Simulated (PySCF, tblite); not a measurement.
# C8H4O3: changes of charge, part 3 of 3

tblite 0.8.0 and PySCF 2.14.0. Atoms count from 0. The steps go on from the part before.

### Step 23. Single point (C8H4O3+ (doublet)): wB97X-D3(BJ)/STO-3G

Geometry: PBE0-D3(BJ)/def2-SVP, that of another charge or spin state.

Job settings and geometry (Å):

```
{"job": {"kind": "sp", "xc": "wB97X", "basis": "STO-3G", "d3": "d3bj", "grid": 2}, "charge": 1, "multiplicity": 2}
O     -2.114963     2.400686     0.595148
C     -1.770645     1.291749     0.339840
O     -2.667630     0.257289     0.152572
C     -2.011594    -0.927061    -0.123168
O     -2.588848    -1.948555    -0.314507
C     -0.558520    -0.628877    -0.117415
C      0.537582    -1.452898    -0.332542
C      1.800260    -0.860958    -0.254513
C      1.947677     0.504161     0.027156
C      0.837269     1.323534     0.241763
C     -0.412057     0.724064     0.162770
H      0.410023    -2.515070    -0.550943
H      2.692432    -1.470891    -0.414443
H      2.951608     0.931739     0.080608
H      0.938170     2.388073     0.462618
```

Output:

```text
final grid: 144776 points
cycle   1  E = -525.9580181179  dE = -2.229e-02  |g| = 1.879e-01  |ddm| = 5.499e-01
cycle   2  E = -525.9490519828  dE =  8.966e-03  |g| = 2.389e-01  |ddm| = 4.664e-01
cycle   3  E = -525.9786688304  dE = -2.962e-02  |g| = 1.871e-02  |ddm| = 2.555e-01
cycle   4  E = -525.9790131741  dE = -3.443e-04  |g| = 7.351e-03  |ddm| = 3.432e-02
cycle   5  E = -525.9791434894  dE = -1.303e-04  |g| = 3.201e-03  |ddm| = 2.861e-02
cycle   6  E = -525.9791618088  dE = -1.832e-05  |g| = 2.419e-03  |ddm| = 9.905e-03
cycle   7  E = -525.9791690791  dE = -7.270e-06  |g| = 1.454e-03  |ddm| = 5.573e-03
cycle   8  E = -525.9791739854  dE = -4.906e-06  |g| = 6.379e-04  |ddm| = 5.598e-03
cycle   9  E = -525.9791750933  dE = -1.108e-06  |g| = 2.811e-04  |ddm| = 2.574e-03
cycle  10  E = -525.9791753876  dE = -2.943e-07  |g| = 1.744e-04  |ddm| = 1.365e-03
cycle  11  E = -525.9791755034  dE = -1.158e-07  |g| = 1.606e-04  |ddm| = 9.083e-04
cycle  12  E = -525.9791755592  dE = -5.577e-08  |g| = 1.528e-04  |ddm| = 5.344e-04
cycle  13  E = -525.9791756065  dE = -4.727e-08  |g| = 1.620e-04  |ddm| = 4.489e-04
cycle  14  E = -525.9791755368  dE =  6.966e-08  |g| = 1.465e-04  |ddm| = 6.814e-04
cycle  15  E = -525.9791752962  dE =  2.406e-07  |g| = 7.102e-05  |ddm| = 3.363e-03
cycle  16  E = -525.9791752420  dE =  5.414e-08  |g| = 2.942e-05  |ddm| = 2.062e-03
cycle  17  E = -525.9791752400  dE =  2.087e-09  |g| = 2.007e-05  |ddm| = 8.302e-04
converged SCF energy = -525.9791752400
```

It took 9.9 s on 1 thread of Arm Neoverse V1, shared host.

A normal end doesn't make this result sound: the basis STO-3G is minimal.

### Step 24. Single point (C8H4O3): wB97X-D3(BJ)/STO-3G

Geometry: PBE0-D3(BJ)/def2-SVP, that of another charge or spin state.

Job settings and geometry (Å):

```
{"job": {"kind": "sp", "xc": "wB97X", "basis": "STO-3G", "d3": "d3bj", "grid": 2}, "charge": 0, "multiplicity": 1}
O     -2.121376     2.423152     0.516163
C     -1.816411     1.302136     0.299273
O     -2.695515     0.257843     0.151199
C     -2.049971    -0.933078    -0.075665
O     -2.583862    -1.975857    -0.229176
C     -0.585311    -0.618699    -0.078804
C      0.548677    -1.452333    -0.275284
C      1.847065    -0.851613    -0.228756
C      1.987593     0.502017    -0.007054
C      0.838405     1.329129     0.187985
C     -0.446136     0.718971     0.140083
H      0.426326    -2.524940    -0.462203
H      2.728154    -1.482100    -0.372664
H      2.981079     0.956123     0.027324
H      0.936640     2.404975     0.370522
```

Output:

```text
coarse grid: 14432 points
cycle   1  E = -525.9186614309  dE =  3.490e+00  |g| = 1.073e+00  |ddm| = 5.987e+00
cycle   2  E = -525.7598877438  dE =  1.588e-01  |g| = 1.525e+00  |ddm| = 2.760e+00
cycle   3  E = -526.2959134733  dE = -5.360e-01  |g| = 1.736e-01  |ddm| = 1.583e+00
cycle   4  E = -526.3039241996  dE = -8.011e-03  |g| = 5.711e-02  |ddm| = 2.535e-01
cycle   5  E = -526.3049584970  dE = -1.034e-03  |g| = 9.536e-03  |ddm| = 9.263e-02
cycle   6  E = -526.3049991548  dE = -4.066e-05  |g| = 4.014e-03  |ddm| = 2.066e-02
cycle   7  E = -526.3050066833  dE = -7.529e-06  |g| = 8.595e-04  |ddm| = 8.194e-03
final grid: 144776 points
cycle   8  E = -526.2697849892  dE = -6.271e-06  |g| = 4.001e-03  |ddm| = 1.068e-02
cycle   9  E = -526.2697842464  dE =  7.428e-07  |g| = 4.504e-03  |ddm| = 8.740e-03
cycle  10  E = -526.2697893116  dE = -5.065e-06  |g| = 4.603e-04  |ddm| = 4.835e-03
cycle  11  E = -526.2697893740  dE = -6.244e-08  |g| = 9.644e-05  |ddm| = 6.421e-04
cycle  12  E = -526.2697893786  dE = -4.547e-09  |g| = 3.222e-05  |ddm| = 2.249e-04
converged SCF energy = -526.2697893786
```

It took 3.2 s on 1 thread of Arm Neoverse V1, shared host.

It converged, yet the result is unsound: the basis STO-3G is minimal.

### Step 25. Single point (C8H4O3+ (doublet), O=C1OC(=O)C2=CC=C[CH+][C]12): wB97X-D3(BJ)/STO-3G

Geometry: PBE0-D3(BJ)/def2-SVP.

Settings changed since step 24:

```diff
@@ -1,2 +1,2 @@
-{"job": {"kind": "sp", "xc": "wB97X", "basis": "STO-3G", "d3": "d3bj", "grid": 2}, "charge": 0, "multiplicity": 1}
+{"job": {"kind": "sp", "xc": "wB97X", "basis": "STO-3G", "d3": "d3bj", "grid": 2}, "charge": 1, "multiplicity": 2}
 O     -2.121376     2.423152     0.516163
```

Output:

```text
final grid: 144776 points
cycle   1  E = -525.9474793992  dE = -2.163e-02  |g| = 1.837e-01  |ddm| = 5.442e-01
cycle   2  E = -525.9391540064  dE =  8.325e-03  |g| = 2.332e-01  |ddm| = 4.583e-01
cycle   3  E = -525.9673122164  dE = -2.816e-02  |g| = 1.957e-02  |ddm| = 2.504e-01
cycle   4  E = -525.9676687485  dE = -3.565e-04  |g| = 9.039e-03  |ddm| = 3.691e-02
cycle   5  E = -525.9677713171  dE = -1.026e-04  |g| = 8.267e-03  |ddm| = 2.781e-02
cycle   6  E = -525.9678439095  dE = -7.259e-05  |g| = 2.731e-03  |ddm| = 1.851e-02
cycle   7  E = -525.9678578062  dE = -1.390e-05  |g| = 1.350e-03  |ddm| = 7.364e-03
cycle   8  E = -525.9678649295  dE = -7.123e-06  |g| = 1.031e-03  |ddm| = 7.285e-03
cycle   9  E = -525.9678679166  dE = -2.987e-06  |g| = 9.297e-04  |ddm| = 4.214e-03
cycle  10  E = -525.9678702107  dE = -2.294e-06  |g| = 9.717e-04  |ddm| = 3.521e-03
cycle  11  E = -525.9678710872  dE = -8.765e-07  |g| = 9.977e-04  |ddm| = 1.332e-03
cycle  12  E = -525.9678663627  dE =  4.724e-06  |g| = 8.236e-04  |ddm| = 8.077e-03
cycle  13  E = -525.9678575494  dE =  8.813e-06  |g| = 2.933e-04  |ddm| = 2.557e-02
cycle  14  E = -525.9678570924  dE =  4.570e-07  |g| = 1.706e-04  |ddm| = 5.991e-03
cycle  15  E = -525.9678570301  dE =  6.234e-08  |g| = 9.967e-05  |ddm| = 4.128e-03
cycle  16  E = -525.9678571260  dE = -9.594e-08  |g| = 8.445e-05  |ddm| = 1.496e-03
cycle  17  E = -525.9678571676  dE = -4.161e-08  |g| = 7.349e-05  |ddm| = 1.325e-03
cycle  18  E = -525.9678572274  dE = -5.979e-08  |g| = 6.764e-05  |ddm| = 7.062e-04
cycle  19  E = -525.9678573343  dE = -1.068e-07  |g| = 6.233e-05  |ddm| = 1.350e-03
cycle  20  E = -525.9678575202  dE = -1.859e-07  |g| = 5.318e-05  |ddm| = 2.904e-03
cycle  21  E = -525.9678576587  dE = -1.385e-07  |g| = 3.851e-05  |ddm| = 2.850e-03
cycle  22  E = -525.9678577403  dE = -8.155e-08  |g| = 3.318e-05  |ddm| = 2.419e-03
cycle  23  E = -525.9678577793  dE = -3.905e-08  |g| = 2.268e-05  |ddm| = 1.781e-03
cycle  24  E = -525.9678577932  dE = -1.392e-08  |g| = 1.966e-05  |ddm| = 7.629e-04
cycle  25  E = -525.9678578114  dE = -1.816e-08  |g| = 1.592e-05  |ddm| = 1.195e-03
cycle  26  E = -525.9678578170  dE = -5.588e-09  |g| = 1.339e-05  |ddm| = 6.167e-04
converged SCF energy = -525.9678578170
```

It took 14 s on 1 thread of Arm Neoverse V1, shared host.

A normal end doesn't make this result sound: the basis STO-3G is minimal.

### Step 26. Single point (C8H4O3− (doublet)): wB97X-D3(BJ)/STO-3G

Geometry: PBE0-D3(BJ)/def2-SVP, that of another charge or spin state.

Job settings and geometry (Å):

```
{"job": {"kind": "sp", "xc": "wB97X", "basis": "STO-3G", "d3": "d3bj", "grid": 2}, "charge": -1, "multiplicity": 2}
O     -2.114963     2.400686     0.595148
C     -1.770645     1.291749     0.339840
O     -2.667630     0.257289     0.152572
C     -2.011594    -0.927061    -0.123168
O     -2.588848    -1.948555    -0.314507
C     -0.558520    -0.628877    -0.117415
C      0.537582    -1.452898    -0.332542
C      1.800260    -0.860958    -0.254513
C      1.947677     0.504161     0.027156
C      0.837269     1.323534     0.241763
C     -0.412057     0.724064     0.162770
H      0.410023    -2.515070    -0.550943
H      2.692432    -1.470891    -0.414443
H      2.951608     0.931739     0.080608
H      0.938170     2.388073     0.462618
```

Output:

```text
final grid: 144776 points
cycle   1  E = -526.1718435070  dE = -1.198e-02  |g| = 7.632e-02  |ddm| = 2.948e-01
cycle   2  E = -526.1735684519  dE = -1.725e-03  |g| = 6.788e-02  |ddm| = 1.902e-01
cycle   3  E = -526.1763273602  dE = -2.759e-03  |g| = 1.155e-02  |ddm| = 8.745e-02
cycle   4  E = -526.1765727657  dE = -2.454e-04  |g| = 8.554e-03  |ddm| = 2.870e-02
cycle   5  E = -526.1767673176  dE = -1.946e-04  |g| = 2.133e-03  |ddm| = 4.020e-02
cycle   6  E = -526.1767772345  dE = -9.917e-06  |g| = 1.175e-03  |ddm| = 7.212e-03
cycle   7  E = -526.1767806073  dE = -3.373e-06  |g| = 4.455e-04  |ddm| = 4.999e-03
cycle   8  E = -526.1767811978  dE = -5.904e-07  |g| = 2.446e-04  |ddm| = 1.924e-03
cycle   9  E = -526.1767814140  dE = -2.163e-07  |g| = 1.326e-04  |ddm| = 1.290e-03
cycle  10  E = -526.1767815076  dE = -9.362e-08  |g| = 3.624e-05  |ddm| = 1.269e-03
cycle  11  E = -526.1767815132  dE = -5.619e-09  |g| = 1.363e-05  |ddm| = 2.915e-04
converged SCF energy = -526.1767815132
```

Run time: 7.1 s. Hardware: 1 thread of Arm Neoverse V1, shared host.

A normal end doesn't make this result sound: the basis STO-3G is minimal.

### Step 27. Single point (C8H4O3): wB97X-D3(BJ)/STO-3G

Geometry: PBE0-D3(BJ)/def2-SVP, that of another charge or spin state.

Job settings and geometry (Å):

```
{"job": {"kind": "sp", "xc": "wB97X", "basis": "STO-3G", "d3": "d3bj", "grid": 2}, "charge": 0, "multiplicity": 1}
O     -2.113768     2.422045     0.725527
C     -1.732123     1.304365     0.422866
O     -2.640716     0.263227     0.229340
C     -1.999818    -0.931307    -0.101796
O     -2.639216    -1.949395    -0.304076
C     -0.592851    -0.638628    -0.125230
C      0.528741    -1.442736    -0.389133
C      1.788239    -0.874093    -0.332860
C      1.953201     0.511458    -0.012531
C      0.856681     1.312235     0.250166
C     -0.427539     0.745086     0.197609
H      0.393493    -2.500850    -0.632845
H      2.673308    -1.485228    -0.533935
H      2.961171     0.935566     0.024355
H      0.972339     2.372004     0.496728
```

Output:

```text
coarse grid: 14432 points
cycle   1  E = -525.8871803786  dE =  3.451e+00  |g| = 1.109e+00  |ddm| = 5.974e+00
cycle   2  E = -525.6460416122  dE =  2.411e-01  |g| = 1.668e+00  |ddm| = 2.986e+00
cycle   3  E = -526.3021658046  dE = -6.561e-01  |g| = 1.996e-01  |ddm| = 1.744e+00
cycle   4  E = -526.3127025304  dE = -1.054e-02  |g| = 6.824e-02  |ddm| = 2.946e-01
cycle   5  E = -526.3141608060  dE = -1.458e-03  |g| = 1.073e-02  |ddm| = 1.055e-01
cycle   6  E = -526.3142154038  dE = -5.460e-05  |g| = 4.779e-03  |ddm| = 2.409e-02
cycle   7  E = -526.3142262653  dE = -1.086e-05  |g| = 1.055e-03  |ddm| = 9.934e-03
cycle   8  E = -526.3142268898  dE = -6.245e-07  |g| = 3.957e-04  |ddm| = 2.700e-03
final grid: 144776 points
cycle   9  E = -526.2783660619  dE = -6.420e-06  |g| = 3.810e-03  |ddm| = 1.066e-02
cycle  10  E = -526.2783656499  dE =  4.120e-07  |g| = 4.095e-03  |ddm| = 8.227e-03
cycle  11  E = -526.2783699307  dE = -4.281e-06  |g| = 5.545e-04  |ddm| = 4.518e-03
cycle  12  E = -526.2783700172  dE = -8.652e-08  |g| = 6.776e-05  |ddm| = 7.014e-04
cycle  13  E = -526.2783700212  dE = -3.992e-09  |g| = 3.438e-05  |ddm| = 2.204e-04
converged SCF energy = -526.2783700212
```

It took 3.3 s on 1 thread of Arm Neoverse V1, shared host.

The run ended normally, but its values are not to be used for the molecule: the basis STO-3G is minimal.

### Step 28. Single point (C₈H₄O₃− (doublet), O=C1O[C]([O-])c2ccccc21): wB97X-D3(BJ)/STO-3G

Geometry: PBE0-D3(BJ)/def2-SVP.

Settings changed since step 27:

```diff
@@ -1,2 +1,2 @@
-{"job": {"kind": "sp", "xc": "wB97X", "basis": "STO-3G", "d3": "d3bj", "grid": 2}, "charge": 0, "multiplicity": 1}
+{"job": {"kind": "sp", "xc": "wB97X", "basis": "STO-3G", "d3": "d3bj", "grid": 2}, "charge": -1, "multiplicity": 2}
 O     -2.113768     2.422045     0.725527
```

Output:

```text
final grid: 144776 points
cycle   1  E = -526.1918135594  dE = -1.251e-02  |g| = 7.565e-02  |ddm| = 2.979e-01
cycle   2  E = -526.1937808381  dE = -1.967e-03  |g| = 6.617e-02  |ddm| = 1.880e-01
cycle   3  E = -526.1964853536  dE = -2.705e-03  |g| = 1.258e-02  |ddm| = 8.646e-02
cycle   4  E = -526.1968014929  dE = -3.161e-04  |g| = 9.602e-03  |ddm| = 3.245e-02
cycle   5  E = -526.1970668426  dE = -2.653e-04  |g| = 2.783e-03  |ddm| = 4.750e-02
cycle   6  E = -526.1970839225  dE = -1.708e-05  |g| = 1.510e-03  |ddm| = 9.372e-03
cycle   7  E = -526.1970911631  dE = -7.241e-06  |g| = 6.110e-04  |ddm| = 7.837e-03
cycle   8  E = -526.1970923649  dE = -1.202e-06  |g| = 3.469e-04  |ddm| = 2.808e-03
cycle   9  E = -526.1970928042  dE = -4.393e-07  |g| = 1.561e-04  |ddm| = 1.963e-03
cycle  10  E = -526.1970929283  dE = -1.241e-07  |g| = 4.093e-05  |ddm| = 1.414e-03
cycle  11  E = -526.1970929352  dE = -6.820e-09  |g| = 1.575e-05  |ddm| = 2.799e-04
converged SCF energy = -526.1970929352
```

Wall time 7.1 s (1 thread of Arm Neoverse V1, shared host).

It converged, yet the result is unsound: the basis STO-3G is minimal.

### Step 29. Changes of charge: wB97X-D3(BJ)/STO-3G

This step combines the energies above: geometries from PBE0-D3(BJ)/def2-SVP, zero-point and thermal terms from GFN2-xTB.

Job settings and geometry (Å):

```
{"job": {"kind": "rx", "dirs": [1, -1], "geom": {"xc": "PBE0", "basis": "def2-SVP", "d3": "d3bj", "grid": 1}, "level": {"xc": "wB97X", "basis": "STO-3G", "d3": "d3bj"}}, "charge": 0, "multiplicity": 1}
O     -2.114963     2.400686     0.595148
C     -1.770645     1.291749     0.339840
O     -2.667630     0.257289     0.152572
C     -2.011594    -0.927061    -0.123168
O     -2.588848    -1.948555    -0.314507
C     -0.558520    -0.628877    -0.117415
C      0.537582    -1.452898    -0.332542
C      1.800260    -0.860958    -0.254513
C      1.947677     0.504161     0.027156
C      0.837269     1.323534     0.241763
C     -0.412057     0.724064     0.162770
H      0.410023    -2.515070    -0.550943
H      2.692432    -1.470891    -0.414443
H      2.951608     0.931739     0.080608
H      0.938170     2.388073     0.462618
```

Output (the driver's rows laid out field by field):

```text
ionisation and electron attachment, wB97X-D3(BJ)/STO-3G // PBE0-D3(BJ)/def2-SVP

row 1
  change                  oxidation
  charge                  1
  multiplicity            2
  vertical_ev             8.1373
  vertical_s2             0.767
  formula                 C8H4O3
  smiles                  O=C1OC(=O)C2=CC=C[CH+][C]12
  kept                    yes
  pieces                  1
  point_group             C2v
  adiabatic_electronic_ev 8.4452
  adiabatic_ev            8.3083
  free_energy_ev          8.2799
  s2                      0.766
  bonds_moved             9 10 1.388 1.423; 6 7 1.397 1.431; 5 6 1.388 1.421; 8 9 1.397 1.429
  vertical_back_ev        8.216
  relaxation_parent_ev    0.2292
  relaxation_ion_ev       -0.308
  reorganisation_ev       -0.0788
  faults                  relaxed_structure_higher_than_vertical

row 2
  change                  reduction
  charge                  -1
  multiplicity            2
  vertical_ev             -2.7601
  vertical_s2             0.785
  formula                 C8H4O3
  smiles                  O=C1O[C]([O-])c2ccccc21
  kept                    yes
  pieces                  1
  point_group             C2v
  adiabatic_electronic_ev -2.2074
  adiabatic_ev            -2.155
  free_energy_ev          -2.1402
  s2                      0.794
  bonds_moved             3 5 1.483 1.437; 1 10 1.483 1.437; 5 10 1.389 1.43; 0 1 1.189 1.219
  vertical_back_ev        -2.2117
  relaxation_parent_ev    -0.0042
  relaxation_ion_ev       0.5527
  reorganisation_ev       0.5485
```

Run time: 48 s. Hardware: 1 thread of Arm Neoverse V1, shared host.

Diagnosis: the input is at fault (the basis is minimal or nearly so), so its values are no properties of the molecule.

### Step 30. What came out

The summary covers parts 1 to 3.

```
                                    quantity                                  value
   strongest single infrared mode (GFN2-xTB)                  1808 cm⁻¹, 761 km/mol
                zero-point energy (GFN2-xTB)                          62.5 kcal/mol
                                 point group                                    C2v
        rotational constants (main isotopes)                   1.81, 1.19, 0.72 GHz
ionisation energy (wB97X-D3(BJ)/ma-def2-SVP)  vertical 10.59 eV, adiabatic 10.24 eV
electron affinity (wB97X-D3(BJ)/ma-def2-SVP)    vertical 1.06 eV, adiabatic 1.40 eV
                                        runs     0 failed, 8 ended on unsound input
```

No mode is imaginary among the 39: a minimum at this level. The strongest single mode, at 1808 cm⁻¹, is carried by C1, C3, O0, O4. Unscaled tight-binding wavenumbers are off by several per cent, some by more. Its intensities can rank the bands wrongly. Over 2 steps the energy fell by 0.023 eV; of the close pairs, C6–H11 changed most, 1.078 to 1.092 Å (PBE0/def2-SVP). No frequency check was run at this level, so the end point may be a saddle. At wB97X-D3(BJ)/ma-def2-SVP, relaxation with the zero-point term after oxidation moves the energy taken up from 10.59 eV (vertical) to 10.24 eV (adiabatic, with zero-point energy). At wB97X-D3(BJ)/ma-def2-SVP, relaxation with the zero-point term after reduction moves the energy given off from 1.06 eV (vertical) to 1.40 eV (adiabatic, with zero-point energy).
